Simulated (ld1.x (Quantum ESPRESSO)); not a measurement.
**Pseudopotential generation for Pt: PAW, PBE**

Do these settings give a usable potential? It is generated, then checked for transferability, scattering, ghosts and hardness.

Method: ld1.x (Quantum ESPRESSO) 7.5, PBE, scalar-relativistic.

## 1. The atom and the settings

The settings as typed:

- element: platinum (Pt, Z = 78)
- type: PAW
- frozen core: [Kr] 4d10
- valence charge: 32
- reference configuration: 4f14 5s2 5p6 5d9 6s1 6p0
- partial waves: 5s (bound): rcut 1.55, rcutus 1.70 bohr; 6s (bound): rcut 1.55, rcutus 1.70 bohr; 5p (bound): rcut 1.45, rcutus 2.00 bohr; 6p (bound, empty): rcut 1.45, rcutus 2.00 bohr; 5d (bound): rcut 1.20, rcutus 1.45 bohr; 5d channel at 1.95 Ry: rcut 1.20, rcutus 1.45 bohr; 4f (bound): rcut 0.80, rcutus 1.00 bohr; 4f channel at -3.7 Ry: rcut 0.80, rcutus 1.00 bohr
- local potential: all-electron potential smoothed inside 1.25 bohr (lloc = -1)
- core correction: Bessel-smoothed model core inside 0.80 bohr
- augmentation charge: GAUSS, radius 0.75 bohr

The outer shells as boxes (Hund's rule for the drawing; the calculation is spin-unpolarised):

```
[Kr] core
4d [↑↓][↑↓][↑↓][↑↓][↑↓]
4f [↑↓][↑↓][↑↓][↑↓][↑↓][↑↓][↑↓]
5s [↑↓]
5p [↑↓][↑↓][↑↓]
5d [↑↓][↑↓][↑↓][↑↓][↑ ]
6s [↑ ]
6p [  ][  ][  ]
```

An earlier all-electron run gives the scale for the radii.

All-electron outer shells of the reference configuration (PBE, scalar-relativistic, ld1.x):

| shell | level (eV) | outermost node (bohr) | outermost maximum (bohr) |
| --- | --- | --- | --- |
| 4p | -519.93 | 0.22 | 0.41 |
| 4d | -306.83 | 0.20 | 0.42 |
| 5s | -101.82 | 0.49 | 0.87 |
| 4f | -70.08 | – | 0.38 |
| 5p | -56.02 | 0.53 | 0.98 |
| 5d | -6.14 | 0.57 | 1.26 |
| 6s | -5.66 | 1.14 | 2.38 |
| 6p | -0.84 | 1.36 | 3.69 |

## 2. Generation

Contents of Pt.in:

```
 &input
   title='Pt', zed=78., rel=1, dft='PBE', iswitch=3,
   config='[Xe] 4f14 5d9 6s1 6p0',
   nld=4, rlderiv=2.20, eminld=-9.0, emaxld=5.0, deld=0.04
 /
 &inputp
   pseudotype=3, lpaw=.true., tm=.true., lloc=-1, rcloc=1.25,
   nlcc=.true., new_core_ps=.true., rcore=0.80,
   which_augfun='GAUSS', rmatch_augfun=0.75,
   file_pseudopw='Pt.UPF', file_wfcaegen='ae.wfc', file_wfcncgen='nc.wfc', file_beta='beta', file_chi='chi', file_wfcusgen='us.wfc'
 /
8
5S  1  0   2.00   0.00  1.55  1.70  0.0
6S  2  0   1.00   0.00  1.55  1.70  0.0
5P  2  1   6.00   0.00  1.45  2.00  0.0
6P  3  1   0.00   0.00  1.45  2.00  0.0
5D  3  2   9.00   0.00  1.20  1.45  0.0
5D  3  2   0.00   1.95  1.20  1.45  0.0
4F  4  3  14.00   0.00  0.80  1.00  0.0
4F  4  3   0.00  -3.70  0.80  1.00  0.0
 &test
   configts(1)='4f14 5s2 5p6 5d9 6s1 6p0'
 /
```

Started as:

```bash
$ ld1.x < Pt.in > Pt.out
```

The output, Pt.out (without the banner and most projector matrices):

```text
     Program LD1 v.7.5
     --------------------------- All-electron run ----------------------------

     Pt
     scalar relativistic calculation

     atomic number is 78.00
     dft =PBE   lsd =0 sic =0 latt =0  beta=0.20 tr2=1.0E-14
     Exchange-correlation= PBE
                           (   1   4   3   4   0   0   0)
     mesh =1277 r(mesh) =  98.81913 a.u. xmin = -7.00 dx = 0.01250
     1 Ry =  13.60569312 eV, c = 137.03599908

     n l     nl                  e(Ry)          e(Ha)          e(eV)
     1 0     1S 1( 2.00)     -5765.1789     -2882.5894    -78439.2542
     2 0     2S 1( 2.00)     -1012.7710      -506.3855    -13779.4512
     2 1     2P 1( 6.00)      -877.5779      -438.7889    -11940.0552
     3 0     3S 1( 2.00)      -237.8928      -118.9464     -3236.6959
     3 1     3P 1( 6.00)      -198.5305       -99.2653     -2701.1453
     4 0     4S 1( 2.00)       -51.1201       -25.5601      -695.5248
     4 1     4P 1( 6.00)       -38.2145       -19.1072      -519.9347
     3 2     3D 1(10.00)      -155.8883       -77.9441     -2120.9682
     5 0     5S 1( 2.00)        -7.4835        -3.7418      -101.8186
     5 1     5P 1( 6.00)        -4.1173        -2.0586       -56.0182
     4 2     4D 1(10.00)       -22.5518       -11.2759      -306.8335
     4 3     4F 1(14.00)        -5.1506        -2.5753       -70.0775
     5 2     5D 1( 9.00)        -0.4514        -0.2257        -6.1410
     6 0     6S 1( 1.00)        -0.4159        -0.2080        -5.6590
     6 1     6P 1( 0.00)        -0.0618        -0.0309        -0.8404

     final scf error:  8.4E-15 reached in  33 iterations

     Etot =  -36827.040744 Ry,  -18413.520372 Ha, -501057.414987 eV

     Ekin =   41083.472486 Ry,   20541.736243 Ha,  558969.119073 eV
     Encl =  -91527.342179 Ry,  -45763.671089 Ha,-1245292.930048 eV
     Eh   =   14325.193858 Ry,    7162.596929 Ha,  194904.191556 eV
     Exc  =    -708.364909 Ry,    -354.182454 Ha,   -9637.795568 eV

     normalization and overlap integrals

     s(1S/1S) =  1.000000  <r> =   0.0171  <r2> =    0.0004  r(max) =   0.0106
     s(2S/2S) =  1.000000  <r> =   0.0723  <r2> =    0.0062  r(max) =   0.0612
     s(2P/2P) =  1.000000  <r> =   0.0652  <r2> =    0.0052  r(max) =   0.0507
     s(3S/3S) =  1.000000  <r> =   0.1871  <r2> =    0.0400  r(max) =   0.1726
     s(3P/3P) =  1.000000  <r> =   0.1882  <r2> =    0.0411  r(max) =   0.1726
     s(4S/4S) =  1.000000  <r> =   0.4150  <r2> =    0.1944  r(max) =   0.3890
     s(4P/4P) =  1.000000  <r> =   0.4419  <r2> =    0.2219  r(max) =   0.4089
     s(3D/3D) =  1.000000  <r> =   0.1704  <r2> =    0.0340  r(max) =   0.1396
     s(5S/5S) =  1.000000  <r> =   0.9525  <r2> =    1.0184  r(max) =   0.8657
     s(5P/5P) =  1.000000  <r> =   1.1047  <r2> =    1.3824  r(max) =   0.9810
     s(4D/4D) =  1.000000  <r> =   0.4682  <r2> =    0.2534  r(max) =   0.4193
     s(4F/4F) =  1.000000  <r> =   0.5162  <r2> =    0.3247  r(max) =   0.3842
     s(5D/5D) =  1.000000  <r> =   1.6991  <r2> =    3.5189  r(max) =   1.2596
     s(6S/6S) =  1.000000  <r> =   2.9330  <r2> =    9.9362  r(max) =   2.3828
     s(6P/6P) =  1.000000  <r> =   5.0579  <r2> =   31.0052  r(max) =   3.6906

     ------------------------ End of All-electron run ------------------------

     --------------------- Generating PAW atomic setup --------------------

      Generating local potential from pseudized AE potential:
      Matching radius rcloc =   1.2500

      Local pseudo, rcloc= 1.244 Estimated cut-off energy=    16.39 Ry

      Computing core charge for nlcc:

       r > 0.80 : true rho core
      Core charge pseudized with two Bessel functions
      Integrated core pseudo-charge :  15.88
      Wfc-us  5S rcutus= 1.679  Estimated cut-off energy=    20.21 Ry
      Wfc-us  6S rcutus= 1.679  Estimated cut-off energy=    40.91 Ry
      Wfc-us  5P rcutus= 2.000  Estimated cut-off energy=    21.99 Ry
      Wfc-us  6P rcutus= 2.000  Estimated cut-off energy=    40.97 Ry
      Wfc-us  5D rcutus= 1.445  Estimated cut-off energy=    53.97 Ry
      Wfc-us  5D rcutus= 1.445  Estimated cut-off energy=    60.82 Ry
      Wfc-us  4F rcutus= 0.993  Estimated cut-off energy=   165.26 Ry
      Wfc-us  4F rcutus= 0.993  Estimated cut-off energy=   225.87 Ry

     Required augmentation: GAUSS   radius:    0.750000
     Message from routine us2paw:
     GAUSS augmentation functions are ususally harder than BESSEL; use BESSEL instead unless you have discontinuity in local potential

     Estimated PAW energy =-1674.342104 Ryd

     The PAW screened D coefficients
    16.27056    11.31698     0.00000     0.00000     0.00000     0.00000
     0.00000     0.00000
    11.31698     6.71622     0.00000     0.00000     0.00000     0.00000
     0.00000     0.00000
     0.00000     0.00000     0.00958     2.27440     0.00000     0.00000
     0.00000     0.00000
     0.00000     0.00000     2.27440     1.49063     0.00000     0.00000
     0.00000     0.00000
     0.00000     0.00000     0.00000     0.00000     1.03871     0.89781
     0.00000     0.00000
     0.00000     0.00000     0.00000     0.00000     0.89781     0.79356
     0.00000     0.00000
     0.00000     0.00000     0.00000     0.00000     0.00000     0.00000
    -8.93665    -4.72533
     0.00000     0.00000     0.00000     0.00000     0.00000     0.00000
    -4.72533    -2.66632

     The PAW descreened D coefficients (US)
    -1.94623    -8.27961     0.00000     0.00000     0.00000     0.00000
     0.00000     0.00000
    -8.27961    -6.19623     0.00000     0.00000     0.00000     0.00000
     0.00000     0.00000
     0.00000     0.00000    22.68780    -8.08865     0.00000     0.00000
     0.00000     0.00000
     0.00000     0.00000    -8.08865    -7.43080     0.00000     0.00000
     0.00000     0.00000
     0.00000     0.00000     0.00000     0.00000    -1.78061    -1.33261
     0.00000     0.00000
     0.00000     0.00000     0.00000     0.00000    -1.33261    -0.96831
     0.00000     0.00000
     0.00000     0.00000     0.00000     0.00000     0.00000     0.00000
    21.69234    11.02477
     0.00000     0.00000     0.00000     0.00000     0.00000     0.00000
    11.02477     5.45361

     ------------------- End of pseudopotential generation -------------------

     [... the all-electron block is printed once more ...]


     Computing logarithmic derivative in   2.19693
     Computing logarithmic derivative in   2.19693
     Computing the partial wave expansion
     R is outside the sphere for l=    0 j= 0.00
     R is outside the sphere for l=    0 j= 0.00
     R is outside the sphere for l=    1 j= 0.00
     R is outside the sphere for l=    1 j= 0.00
     R is outside the sphere for l=    2 j= 0.00
     R is outside the sphere for l=    2 j= 0.00
     R is outside the sphere for l=    3 j= 0.00
     R is outside the sphere for l=    3 j= 0.00

     ---------------------- Testing the pseudopotential ----------------------

     Pt
     scalar relativistic calculation

     atomic number is 78.00   valence charge is 32.00
     dft = SLA  PW   PBX  PBC   lsd =0 sic =0 latt =0  beta=0.20 tr2=1.0E-14
     mesh =1277 r(mesh) =  98.81913 xmin = -7.00 dx = 0.01250

     n l     nl             e AE (Ry)        e PS (Ry)    De AE-PS (Ry)
     4 3     4F   1(14.00)       -5.15060       -5.15022       -0.00039
     1 0     5S   1( 2.00)       -7.48353       -7.48343       -0.00010
     2 1     5P   1( 6.00)       -4.11726       -4.11715       -0.00012
     3 2     5D   1( 9.00)       -0.45135       -0.45133       -0.00002
     2 0     6S   1( 1.00)       -0.41593       -0.41595        0.00002
     3 1     6P   1( 0.00)       -0.06177       -0.06178        0.00001

     eps = 1.0E-16  iter = 18

     Etot =  -36827.040744 Ry,  -18413.520372 Ha, -501057.414987 eV
     Etotps = -1674.342154 Ry,    -837.171077 Ha,  -22780.585531 eV

     Ekin =    1738.065971 Ry,     869.032986 Ha,   23647.592234 eV
     Encl =   -3679.633537 Ry,   -1839.816768 Ha,  -50063.964703 eV
     Ehrt =     975.591292 Ry,     487.795646 Ha,   13273.595731 eV
     Ecxc =    -708.365881 Ry,    -354.182940 Ha,   -9637.808793 eV
     (Ecc =     -59.232391 Ry,     -29.616196 Ha,    -805.897736 eV)

     ---------------------- End of pseudopotential test ----------------------
```

Run time: 3.1 s. Hardware: 1 thread of Neoverse-V2, shared host. This counts the later configuration tests of the new file too.

Partial waves on a coarse radial grid (AE all-electron, PS pseudo):

| r (bohr) | 5d AE | 5d PS | 6s AE | 6s PS |
| --- | --- | --- | --- | --- |
| 0.100 | 0.2621 | 0.0027 | 0.0718 | 0.2345 |
| 0.200 | -0.0162 | 0.0211 | 0.0244 | 0.4454 |
| 0.300 | -0.3453 | 0.0667 | -0.1834 | 0.6124 |
| 0.400 | -0.3690 | 0.1445 | -0.1322 | 0.7211 |
| 0.500 | -0.1846 | 0.2514 | 0.0474 | 0.7645 |
| 0.600 | 0.0687 | 0.3773 | 0.2077 | 0.7437 |
| 0.700 | 0.3107 | 0.5077 | 0.2918 | 0.6670 |
| 0.800 | 0.5081 | 0.6275 | 0.2978 | 0.5479 |
| 0.900 | 0.6534 | 0.7246 | 0.2449 | 0.4024 |
| 1.000 | 0.7503 | 0.7922 | 0.1552 | 0.2465 |
| 1.100 | 0.8071 | 0.8300 | 0.0473 | 0.0938 |
| 1.200 | 0.8327 | 0.8429 | -0.0651 | -0.0463 |
| 1.300 | 0.8353 | 0.8379 | -0.1733 | -0.1686 |
| 1.400 | 0.8217 | 0.8218 | -0.2722 | -0.2726 |
| 1.500 | 0.7970 | 0.7970 | -0.3592 | -0.3600 |
| 1.600 | 0.7652 | 0.7652 | -0.4333 | -0.4335 |
| 1.700 | 0.7291 | 0.7291 | -0.4949 | -0.4949 |
| 1.800 | 0.6909 | 0.6909 | -0.5445 | -0.5445 |
| 1.900 | 0.6519 | 0.6519 | -0.5833 | -0.5833 |
| 2.000 | 0.6131 | 0.6131 | -0.6125 | -0.6125 |
| 2.100 | 0.5752 | 0.5752 | -0.6331 | -0.6331 |
| 2.200 | 0.5386 | 0.5386 | -0.6464 | -0.6464 |
| 2.300 | 0.5037 | 0.5037 | -0.6534 | -0.6534 |
| 2.400 | 0.4704 | 0.4704 | -0.6549 | -0.6549 |
| 2.500 | 0.4390 | 0.4390 | -0.6519 | -0.6519 |
| 2.600 | 0.4094 | 0.4094 | -0.6452 | -0.6452 |

(Part 1 of 2 ends here.)
